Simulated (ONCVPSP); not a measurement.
# An ONCV potential for carbon, from input to tests

Do these settings give a usable potential? It is generated, then checked for transferability, scattering, ghosts and hardness.

Program: ONCVPSP 4.0.1. Reference atom: PBEsol, non-relativistic, spherical and spin-unpolarised. All values are calculated.

### Step 1. Starting point

Typed settings, in words:

- element: carbon (C, Z = 6)
- type: optimised norm-conserving Vanderbilt (ONCV)
- frozen core: [He]
- valence charge: 4
- reference configuration: 2s2 2p2
- partial waves: 2s: rc 1.15 bohr, ncon 4, nbas 7, qcut 6.5 1/bohr, 2 projectors, debl 0.5 Ha; 2p: rc 1.45 bohr, ncon 5, nbas 10, qcut 4.6 1/bohr, 3 projectors, debl 1.9 Ha; d scattering state at 0.36 Ha: rc 1.50 bohr, ncon 3, nbas 6, qcut 6.6 1/bohr, 2 projectors, debl 0.4 Ha
- local potential: polynomial inside 0.90 bohr (lpopt 2, dvloc0 3 Ha)
- core correction: Teter function, fcfact 3.25, rcfact 1

The nodes and maxima of the atom's own shells, from an earlier all-electron run, set the scale for the radii.

All-electron outer shells of the reference configuration (PBEsol, non-relativistic, ld1.x):

```json
{"shell": "1s", "level (eV)": "-271.92", "outermost node (bohr)": "–", "outermost maximum (bohr)": "0.18"}
{"shell": "2s", "level (eV)": "-13.64", "outermost node (bohr)": "0.38", "outermost maximum (bohr)": "1.22"}
{"shell": "2p", "level (eV)": "-5.24", "outermost node (bohr)": "–", "outermost maximum (bohr)": "1.20"}
```

### Step 2. Generating the potential

Contents of C.dat:

```
# ATOM AND REFERENCE CONFIGURATION
# atsym  z   nc   nv     iexc    psfile
  C 6.00    1    2  -116133      upf
#
#   n    l    f
    1    0    2.00
    2    0    2.00
    2    1    2.00
#
# PSEUDOPOTENTIAL AND OPTIMIZATION
# lmax
    2
#
#   l,   rc,      ep,       ncon, nbas, qcut
    0    1.15    0.00    4    7    6.50
    1    1.45    0.00    5   10    4.60
    2    1.50    0.36    3    6    6.60
#
# LOCAL POTENTIAL
# lloc, lpopt,  rc(5),   dvloc0
    4    2    0.90    3.00
#
# VANDERBILT-KLEINMAN-BYLANDER PROJECTORs
# l, nproj, debl
    0    2    0.50
    1    3    1.90
    2    2    0.40
#
# MODEL CORE CHARGE
# icmod, fcfact, rcfact
    3    3.25    1.00
#
# LOG DERIVATIVE ANALYSIS
# epsh1, epsh2, depsh
   -2.00    5.00    0.02
#
# OUTPUT GRID
# rlmax, drl
    6.00    0.01
#
# TEST CONFIGURATIONS
# ncnf
    4
# nvcnf
#   n    l    f
    2
    2    0    2.00
    2    1    1.00
#
    2
    2    0    2.00
    2    1    0.00
#
    2
    2    0    1.00
    2    1    0.00
#
    2
    2    0    0.00
    2    1    4.00
#
```

Command:

```sh
oncvpspnr.x < C.dat > C.out
```

Output in C.out (without the consistency checks and plot data):

```text
ONCVPSP  (Optimized Norm-Conservinng Vanderbilt PSeudopotential)
scalar-relativistic version 4.0.1

#   n    l    f        energy (Ha)
    1    0    2.00    -9.9930162E+00
    2    0    2.00    -5.0113626E-01
    2    1    2.00    -1.9244573E-01

Reference configufation results
  iterations    25
  all-electron total energy (Ha)   -3.75769216D+01

Begin loop to  construct optimized pseudo wave functions
and semi-local pseudopoentials for all angular momenta

WARNING wellstate: negative energy specified for n= 3 l=  0
WARNING scattering state with energy  0.25000000
WARNING will be used for the first projector

   Wellstate for l =  0  n =  3
     eigenvalue =   0.2500
     asymptotic potential =   0.7500
     half-point radius =  5.5466

Calculating optimized projector #   1

 for l=   0

    Fraction of norm inside rc  0.298392
    Optimizing pswf for qcut=   6.52 a_B^-1,  ecut=  21.23 Ha
    Residual kinetic energy error=  4.39D-04 Ha

    Energy error per electron        Cutoff
         Ha          eV             Ha
         0.01000     0.27211       12.10
         0.00100     0.02721       18.91
         0.00010     0.00272       44.03
         0.00001     0.00027       86.93

Calculating optimized projector #   2

 for l=   0

    Fraction of norm inside rc  0.070917
    Optimizing pswf for qcut=   6.52 a_B^-1,  ecut=  21.23 Ha
    Residual kinetic energy error=  1.43D-04 Ha

    Energy error per electron        Cutoff
         Ha          eV             Ha
         0.01000     0.27211        8.16
         0.00100     0.02721       16.04
         0.00010     0.00272       22.49
         0.00001     0.00027       76.94

   Wellstate for l =  1  n =  4
     eigenvalue =   1.7076
     asymptotic potential =   2.2076
     half-point radius =  3.9297

   Wellstate for l =  1  n =  5
     eigenvalue =   3.6076
     asymptotic potential =   4.1076
     half-point radius =  3.5931

Calculating optimized projector #   1

 for l=   1

    Fraction of norm inside rc  0.435592
    Optimizing pswf for qcut=   4.61 a_B^-1,  ecut=  10.64 Ha
    Residual kinetic energy error=  2.34D-02 Ha

    Energy error per electron        Cutoff
         Ha          eV             Ha
         0.01000     0.27211       13.81
         0.00100     0.02721      126.64
         0.00010     0.00272      157.67
         0.00001     0.00027      173.03

Calculating optimized projector #   2

 for l=   1

    Fraction of norm inside rc  0.104344
    Optimizing pswf for qcut=   4.61 a_B^-1,  ecut=  10.64 Ha
    Residual kinetic energy error=  4.18D-02 Ha

    Energy error per electron        Cutoff
         Ha          eV             Ha
         0.01000     0.27211       14.42
         0.00100     0.02721       30.93
         0.00010     0.00272       86.98
         0.00001     0.00027      188.87

Calculating optimized projector #   3

 for l=   1

    Fraction of norm inside rc  0.088932
    Optimizing pswf for qcut=   4.61 a_B^-1,  ecut=  10.64 Ha
    Residual kinetic energy error=  1.04D-01 Ha

    Energy error per electron        Cutoff
         Ha          eV             Ha
         0.01000     0.27211       17.74
         0.00100     0.02721       24.46
         0.00010     0.00272       92.79
         0.00001     0.00027      205.16

   Wellstate for l =  2  n =  3
     eigenvalue =   0.3600
     asymptotic potential =   0.8600
     half-point radius =  5.8392

   Wellstate for l =  2  n =  4
     eigenvalue =   0.7600
     asymptotic potential =   1.2600
     half-point radius =  6.3751

Calculating optimized projector #   1

 for l=   2

    Fraction of norm inside rc  0.017119
    Optimizing pswf for qcut=   6.59 a_B^-1,  ecut=  21.72 Ha
    Residual kinetic energy error=  8.12D-07 Ha

    Energy error per electron        Cutoff
         Ha          eV             Ha
         0.01000     0.27211        2.10
         0.00100     0.02721        5.82
         0.00010     0.00272       11.26
         0.00001     0.00027       16.53

Calculating optimized projector #   2

 for l=   2

    Fraction of norm inside rc  0.039057
    Optimizing pswf for qcut=   6.59 a_B^-1,  ecut=  21.72 Ha
    Residual kinetic energy error=  2.66D-06 Ha

    Energy error per electron        Cutoff
         Ha          eV             Ha
         0.01000     0.27211        3.74
         0.00100     0.02721        8.51
         0.00010     0.00272       14.19
         0.00001     0.00027       19.15

Construct Vanderbilt / Kleinmman-Bylander projectors

B matrix Hermiticity error, ll=   0
   1   2    2.7435E-09

  Orthonormal projector coefficients  6.9779E+00  1.6330E+00

B matrix Hermiticity error, ll=   1
   1   2   -7.6715E-09
   1   3    2.3032E-08
   2   3    3.5250E-09

  Orthonormal projector coefficients -1.0411E+02 -4.6484E+00 -2.2032E+00

B matrix Hermiticity error, ll=   2
   1   2    3.1088E-10

  Orthonormal projector coefficients -2.3225E+00 -7.5156E-01

Model core correction analysis
  based on d2Exc/dn_idn_j

d2excae - all-electron derivatives

   -5.001289D-02   -4.285692D-02
   -4.286061D-02   -4.055339D-02

d2excps - pseudofunction derivatives with no core correction

   -5.014212D-02   -4.499625D-02
   -4.499830D-02   -4.275316D-02

rms 2nd derivative error    1.870970E-03

rmatch, rhocmatch    0.5715    2.4788

Teter function model core charge with specified parameters

d2excps - pseudofunction derivatives with core correction

   -4.984524D-02   -4.496617D-02
   -4.496774D-02   -4.281382D-02

rms 2nd derivative error    1.872603E-03

Pseudoatom total energy   -5.329055

Diagnostic tests using Vanderbilt-Kleinman-Bylander pseudopotentials
  1 or more projectors used as specified by nproj input data

   l    rcore       rmatch      e in        delta e   norm test  slope test

   0   1.1507464   1.1856856  -0.5011363   0.0000000   1.0000000   0.9999998
   0   1.1507464   1.1856856   0.2500000   0.0000000   1.0000000   1.0000000

   1   1.4531180   1.4972378  -0.1924457   0.0000000   1.0000000   1.0000000
   1   1.4531180   1.4972378   1.7075543  -0.0000000   1.0000000   1.0000000
   1   1.4531180   1.4972378   3.6075543   0.0000001   1.0000000   1.0000000

   2   1.5062212   1.5519534   0.3600000  -0.0000304   1.0000014   1.0000014
   2   1.5062212   1.5519534   0.7600000  -0.0000315   1.0000011   1.0000011

 Testing for bound ghosts
   n   l    E NL Schr. Eq   E Basis Diag.   E Cutoff

   1   0       -0.501136       -0.466247    140.78

   2   1       -0.192446       -0.173579    291.70

 Testing for highly-localized positive-energy ghosts
       l    <radius>/rc     E Basis Diag.   E Cutoff

       1        0.398533        2.191315    291.70  WARNING - GHOST(+)

       1        0.294479       62.731800    291.70  WARNING - GHOST(+)

       1        0.510361      104.166692    291.70  WARNING - GHOST(+)

Test configuration 0

   n   l     f        eae           eps        diff
   1   0  2.0000   -9.99301623
   2   0  2.0000   -0.50113626   -0.50113626    0.00D+00
   2   1  2.0000   -0.19244573   -0.19244572    3.47D-09

    Total energies and differences
      AE_ref= -3.75769216D+01  AE_tst= -3.75769216D+01  dif=  0.00D+00
      PS_ref= -5.32905456D+00  PS_tst= -5.32905456D+00  dif=  2.66D-15
      PSP excitation error= -2.66D-15

Test configuration 1

   n   l     f        eae           eps        diff
   1   0  2.0000  -10.54342489
   2   0  2.0000   -0.94101341   -0.94035445    6.59D-04
   2   1  1.0000   -0.62143768   -0.61944684    1.99D-03

    Total energies and differences
      AE_ref= -3.75769216D+01  AE_tst= -3.71803097D+01  dif=  3.97D-01
      PS_ref= -5.32905456D+00  PS_tst= -4.93309005D+00  dif=  3.96D-01
      PSP excitation error=  6.47D-04

Test configuration 2

   n   l     f        eae           eps        diff
   1   0  2.0000  -11.28167380
   2   0  2.0000   -1.47586036   -1.46959453    6.27D-03

    Total energies and differences
      AE_ref= -3.75769216D+01  AE_tst= -3.62975206D+01  dif=  1.28D+00
      PS_ref= -5.32905456D+00  PS_tst= -4.05639074D+00  dif=  1.27D+00
      PSP excitation error=  6.74D-03

Test configuration 3

   n   l     f        eae           eps        diff
   1   0  2.0000  -12.13654725
   2   0  1.0000   -2.05091473   -2.03789248    1.30D-02

    Total energies and differences
      AE_ref= -3.75769216D+01  AE_tst= -3.45356656D+01  dif=  3.04D+00
      PS_ref= -5.32905456D+00  PS_tst= -2.30376508D+00  dif=  3.03D+00
      PSP excitation error=  1.60D-02

Test configuration 4

   n   l     f        eae           eps        diff
   1   0  2.0000  -10.05887136
   2   1  4.0000   -0.22248177   -0.22300507   -5.23D-04

    Total energies and differences
      AE_ref= -3.75769216D+01  AE_tst= -3.69579784D+01  dif=  6.19D-01
      PS_ref= -5.32905456D+00  PS_tst= -4.71080768D+00  dif=  6.18D-01
      PSP excitation error=  6.96D-04
```

The banner says scalar-relativistic, but this is the non-relativistic program.

It took 5.3 s on 1 thread, shared host.

The projector energies used in the s channel were -0.501, 0.250 Ha; the program set a typed value aside.

Partial waves on a coarse radial grid (AE all-electron, PS pseudo):

| r (bohr) | 2s AE | 2s PS | 2p AE | 2p PS |
| --- | --- | --- | --- | --- |
| 0.075 | -0.2918 | 0.0364 | 0.0285 | 0.0118 |
| 0.150 | -0.3478 | 0.0765 | 0.0925 | 0.0439 |
| 0.225 | -0.2806 | 0.1230 | 0.1714 | 0.0913 |
| 0.300 | -0.1543 | 0.1771 | 0.2536 | 0.1523 |
| 0.375 | -0.0059 | 0.2387 | 0.3327 | 0.2278 |
| 0.450 | 0.1440 | 0.3067 | 0.4051 | 0.3145 |
| 0.525 | 0.2838 | 0.3801 | 0.4693 | 0.4027 |
| 0.600 | 0.4082 | 0.4569 | 0.5251 | 0.4840 |
| 0.675 | 0.5150 | 0.5342 | 0.5727 | 0.5569 |
| 0.750 | 0.6037 | 0.6080 | 0.6123 | 0.6239 |
| 0.825 | 0.6749 | 0.6739 | 0.6441 | 0.6825 |
| 0.900 | 0.7296 | 0.7282 | 0.6686 | 0.7238 |
| 0.975 | 0.7695 | 0.7690 | 0.6865 | 0.7405 |
| 1.050 | 0.7964 | 0.7963 | 0.6985 | 0.7366 |
| 1.125 | 0.8120 | 0.8120 | 0.7053 | 0.7242 |
| 1.200 | 0.8180 | 0.8180 | 0.7077 | 0.7137 |
| 1.275 | 0.8160 | 0.8160 | 0.7061 | 0.7071 |
| 1.350 | 0.8074 | 0.8074 | 0.7013 | 0.7014 |
| 1.425 | 0.7933 | 0.7933 | 0.6937 | 0.6937 |
| 1.500 | 0.7750 | 0.7750 | 0.6838 | 0.6838 |
| 1.575 | 0.7534 | 0.7534 | 0.6720 | 0.6720 |
| 1.650 | 0.7291 | 0.7291 | 0.6586 | 0.6586 |
| 1.725 | 0.7030 | 0.7030 | 0.6439 | 0.6439 |
| 1.800 | 0.6756 | 0.6756 | 0.6283 | 0.6283 |
| 1.875 | 0.6474 | 0.6474 | 0.6119 | 0.6119 |
| 1.950 | 0.6188 | 0.6188 | 0.5950 | 0.5950 |

Densities times 4π (e/bohr³); a dash where the program caps the true core:

```
r (bohr)  pseudo valence  true core  model core
   0.075          0.5195          –       7.627
   0.225          0.9267          –       4.898
   0.375           1.548          –       1.937
   0.525           2.225      4.086      0.4219
   0.675           2.614     0.8306     0.03706
   0.825           2.704     0.1741   0.0002012
   0.975           2.398    0.03725   0.0001567
   1.125           1.871   0.008111   1.259e-06
   1.275           1.435   0.001794   7.102e-06
   1.425           1.094  0.0004004   1.339e-08
   1.575          0.8217  9.048e-05   6.769e-07
   1.725          0.6109  2.059e-05           0
   1.875          0.4515  4.695e-06           0
```

### Step 3. Transferability, from the output's test configurations

The tests as a table, with energies relative to 2s2 2p2.

| valence configuration | charge | ΔE all-electron (eV) | error AE − PS (meV) |
| --- | --- | --- | --- |
| 2s2 2p1 | +1 | 10.792 | +18 |
| 2s2 2p0 | +2 | 34.814 | +183 |
| 2s1 2p0 | +3 | 82.758 | +435 |
| 2s0 2p4 | 0 | 16.842 | +19 |

### Step 4. Logarithmic derivatives

Taken from the files of the generation run. The phase is arctan(r·R′/R) of the radial function R, unwrapped, with energies in Ha. A pole is an energy at which the radial function vanishes at the test radius. The pseudo phase is shifted by a multiple of π to meet the all-electron one at the reference energy. Levels narrower than the energy grid can be missing from the poles. The last column is the largest difference on the grid between −0.5 and +0.5 Ha.

| channel | radius (bohr) | reference (Ha) | poles AE | poles PS | window around the reference with phases within 0.05 rad (Ha) | largest difference near zero (rad) |
| --- | --- | --- | --- | --- | --- | --- |
| s | 1.16 | -0.50 | 3.81 | 3.78 | the whole range | 0.000 |
| p | 1.47 | -0.19 | 1.22 | 1.22 | the whole range | 0.000 |
| d | 1.52 | 0.36 | 4.82 | 4.82 | the whole range | 0.000 |

Phases (rad) along the scan:

```
E (Ha)    d AE    d PS    s AE    s PS
 -1.98   1.192   1.192   0.374   0.373
 -1.62   1.158   1.158   0.124   0.124
 -1.26   1.115   1.115  -0.166  -0.166
 -0.90   1.060   1.060  -0.455  -0.455
 -0.54   0.985   0.985  -0.704  -0.704
 -0.18   0.881   0.881  -0.899  -0.899
  0.18   0.727   0.727  -1.046  -1.046
  0.54   0.492   0.492  -1.157  -1.157
  0.90   0.142   0.142  -1.242  -1.242
  1.26  -0.291  -0.291  -1.310  -1.310
  1.62  -0.679  -0.679  -1.365  -1.365
  1.98  -0.952  -0.952  -1.411  -1.411
  2.34  -1.132  -1.132  -1.450  -1.451
  2.70  -1.253  -1.253  -1.484  -1.485
  3.06  -1.340  -1.340  -1.515  -1.516
  3.42  -1.406  -1.406  -1.543  -1.544
  3.78  -1.458  -1.458  -1.569  -1.571
  4.14  -1.502  -1.502  -1.593  -1.596
  4.50  -1.540  -1.540  -1.617  -1.621
  4.86  -1.575  -1.575  -1.641  -1.646
```

### Step 5. Plane-wave cutoff and ghosts

From the same output: the cutoffs (Ha) at which the residual kinetic energy of the hardest occupied pseudo-wave falls to 1 and 0.1 mHa per electron are 127 Ha and 158 Ha.

The program's own ghost test: no bound ghost flagged; GHOST(+) flagged for p at 59.6 eV, p at 1707.0 eV, p at 2834.5 eV.

Cutoff (Ha) at which the first wave of each channel reaches a given error (Ha per electron):

```csv
error,s,p,d
1.0e-02,12.1,13.8,2.1
3.2e-03,15.7,48.5,3.7
1.0e-03,18.9,126.6,5.8
3.2e-04,22.8,146.6,8.5
1.0e-04,44.0,157.7,11.3
3.2e-05,76.9,166.1,14.0
1.0e-05,86.9,173.0,16.5
```

### Step 6. Outcome

```
                                                quantity                                   value
  cutoffs for 1 and 0.1 mHa per electron, occupied waves                       127 Ha and 158 Ha
                                            bound ghosts                              none found
                                          GHOST(+) flags  p at 60 eV, p at 1707 eV, p at 2835 eV
                            largest test error (AE − PS)                   +435 meV, for 2s1 2p0
largest phase difference near zero energy, channels read                               0.000 rad
 rms error of d²Exc/dn², without and with the model core                       1.87 and 1.87 mHa
                 projector energies reset by the program                     s: -0.501, 0.250 Ha
```

In words: The worst unpolarised test, 2s1 2p0, is off by 435 meV on 82.8 eV; by total energies transferability rates as poor. That test lies far up in energy; among those under 40 eV, nearer to bonding, the largest error is 183 meV. By its cutoff, 127 Ha for the looser tolerance, it is very hard. At the looser tolerance the 2p wave is the slowest; 2s needs 19 Ha. It is free of bound ghosts as far as tested. Near zero energy the phases of the channels with partial waves agree within 0.001 rad. The program also flags highly localised states, GHOST(+) (p). All of this concerns the isolated atom, not yet a solid.
